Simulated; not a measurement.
**CH5AlFN (SMILES C[NH][AlH][F]) at CCSD/def2-SVP**

Aim: the vertical ionisation energy of CH5AlFN at CCSD/def2-SVP, from 2 runs. 

Program for the calculation: unnamed code.

122 further runs of the same task are left out: 122 set aside as unsound or not needed. Runs told in other sessions of the task aren't counted.

## 1. The molecule

CH5AlFN has 9 atoms, charge 0, and is taken as a singlet. SMILES: `C[NH][AlH][F]`. The shape is that of a PBE0-D4/def2-TZVP optimisation. This is one conformer, not always the lowest.

Bond lengths: C1–N2 1.448 Å, N2–Al3 1.758 Å, Al3–F4 1.652 Å, C1–H5 1.096 Å, C1–H6 1.093 Å, C1–H7 1.096 Å, N2–H8 1.009 Å, Al3–H9 1.571 Å. Some angles: C1–N2–Al3 127.2°, N2–Al3–F4 117.9°, C1–N2–H8 112.3°, Al3–N2–H8 120.5°, N2–C1–H5 112.3°, N2–C1–H6 110.0°, N2–C1–H7 112.3°, N2–Al3–H9 122.1°, F4–Al3–H9 120.1°, H5–C1–H6 107.1°.

## 2. The energy at CCSD/def2-SVP

in.yaml

```yaml
crystal:
  periodic: [false, false, false]
  atoms:
    - {symbol: C, position_ang: [-0.498500, 0.834500, -0.836100]}
    - {symbol: N, position_ang: [-0.009500, -0.442400, -0.359300]}
    - {symbol: Al, position_ang: [0.650300, -0.801700, 1.230200]}
    - {symbol: F, position_ang: [1.143100, -2.349500, 1.529300]}
    - {symbol: H, position_ang: [-1.557500, 0.796500, -1.116400]}
    - {symbol: H, position_ang: [-0.401400, 1.589000, -0.050800]}
    - {symbol: H, position_ang: [0.064700, 1.198400, -1.703100]}
    - {symbol: H, position_ang: [-0.081000, -1.165900, -1.058800]}
    - {symbol: H, position_ang: [0.778300, 0.294800, 2.347800]}
basis:
  gaussian:
    orbitals: def2-SVP
correlation:
  method: ccsd
  frozen_orbitals: {Al: 5, C: 1, F: 1, H: 0, "N": 1}
accuracy: high
scf:
  omitted_lower_state_checks: [cluster_reference, increment]
```

On the command line:

```sh
$ dft run in.yaml --threads 1 --pin off --max-ram 2610MiB --events-out events.jsonl --progress --plain --runs-dir runs
```

Standard output, shortened:

```text
Warning: RAYON_NUM_THREADS=1 ignored (pool sized by the plan → 1); use --threads N
Functional definition: HF
  name "HF"
[...]
1942 factors; integrals over basis functions are off by at most 8.1e-9 eV
[...]
mean field -11876.61733475 eV, -436.4576367917 hartree, gradient 9.7e-9 eV, S^2 0.000000; 0 other end points of the search recorded, 0 dependent functions left out
8 core orbitals not correlated: weight in the atoms' cores, before any rotation towards them, 1.000 or more for the frozen orbitals, at most 0.000 for the correlated occupied ones
reference -11876.61733475 eV, -436.4576367917 hartree; 12, 12 occupied and 65, 65 virtual orbitals, 1942 factors
second order -15.34814097 eV of doubles, -0.00000000 eV of singles
cycle   1  -15.82884831 eV  change   -4.8e-1 eV  update   8.9e-2
[...]
cycle  21  -16.30091074 eV  change   8.7e-10 eV  update  7.2e-10
Total energy: -11892.91824549 eV, -437.0566842123 hartree
Checks for a lower state left out: cluster_reference, increment
```

It took 13 s on 1 thread of Arm Neoverse V2, shared host; peak memory 0.48 GiB.

## 3. The doublet cation at the same level

run.yaml

```yaml
crystal:
  periodic: [false, false, false]
  atoms:
    - {symbol: C, position_ang: [-0.498500, 0.834500, -0.836100]}
    - {symbol: N, position_ang: [-0.009500, -0.442400, -0.359300]}
    - {symbol: Al, position_ang: [0.650300, -0.801700, 1.230200]}
    - {symbol: F, position_ang: [1.143100, -2.349500, 1.529300]}
    - {symbol: H, position_ang: [-1.557500, 0.796500, -1.116400]}
    - {symbol: H, position_ang: [-0.401400, 1.589000, -0.050800]}
    - {symbol: H, position_ang: [0.064700, 1.198400, -1.703100]}
    - {symbol: H, position_ang: [-0.081000, -1.165900, -1.058800]}
    - {symbol: H, position_ang: [0.778300, 0.294800, 2.347800]}
basis:
  gaussian:
    orbitals: def2-SVP
total_charge: 1
magnetization:
  spin_polarized: true
  initial_magnetization: 1
accuracy: high
scf:
  omitted_lower_state_checks: [cluster_reference, increment]
correlation:
  method: ccsd
  frozen_orbitals: {Al: 5, C: 1, F: 1, H: 0, "N": 1}
```

On the command line:

```sh
$ dft run run.yaml --threads 1 --pin off --max-ram 2610MiB --events-out events.jsonl --progress --plain --runs-dir runs
```

Standard output, shortened:

```text
Warning: RAYON_NUM_THREADS=1 ignored (pool sized by the plan → 1); use --threads N
[... 2 set-up lines as earlier in the session ...]
[...]
1943 factors; integrals over basis functions are off by at most 8.1e-9 eV
[...]
mean field -11868.49188609 eV, -436.1590320610 hartree, gradient 4.7e-8 eV, S^2 0.760636; 1 other end points of the search recorded, 0 dependent functions left out
8 core orbitals not correlated: weight in the atoms' cores, before any rotation towards them, 1.000 or more for the frozen orbitals, at most 0.000 for the correlated occupied ones
reference -11868.49188609 eV, -436.1590320610 hartree; 12, 11 occupied and 65, 66 virtual orbitals, 1943 factors
second order -14.17269734 eV of doubles, -0.00000000 eV of singles
cycle   1  -14.81805858 eV  change   -6.5e-1 eV  update   9.4e-2
[...]
cycle  27  -15.32567081 eV  change   3.3e-11 eV  update   1.6e-9
Total energy: -11883.81755689 eV, -436.7222400750 hartree
Checks for a lower state left out: cluster_reference, increment
```

Run time: 49 s. Hardware: 1 thread of Arm Neoverse V2, shared host; peak memory 0.89 GiB.

## 4. Results

At CCSD/def2-SVP, 8 core orbitals frozen:

| quantity | value |
| --- | --- |
| singlet CH5AlFN: total energy | -437.05668 Eh |
| singlet CH5AlFN: correlation energy (8 core orbitals frozen) | -599.0 mEh |
| singlet CH5AlFN: T1 diagnostic | 0.013 |
| doublet cation: total energy | -436.72224 Eh |
| doublet cation: correlation energy (8 core orbitals frozen) | -563.2 mEh |
| doublet cation: ⟨S²⟩ of the reference determinant | 0.761 |
| doublet cation: T1 diagnostic | 0.018 |
| vertical ionisation energy (to the doublet cation) | 9.101 eV |

The vertical ionisation energy comes to 9.10 eV (210 kcal/mol).
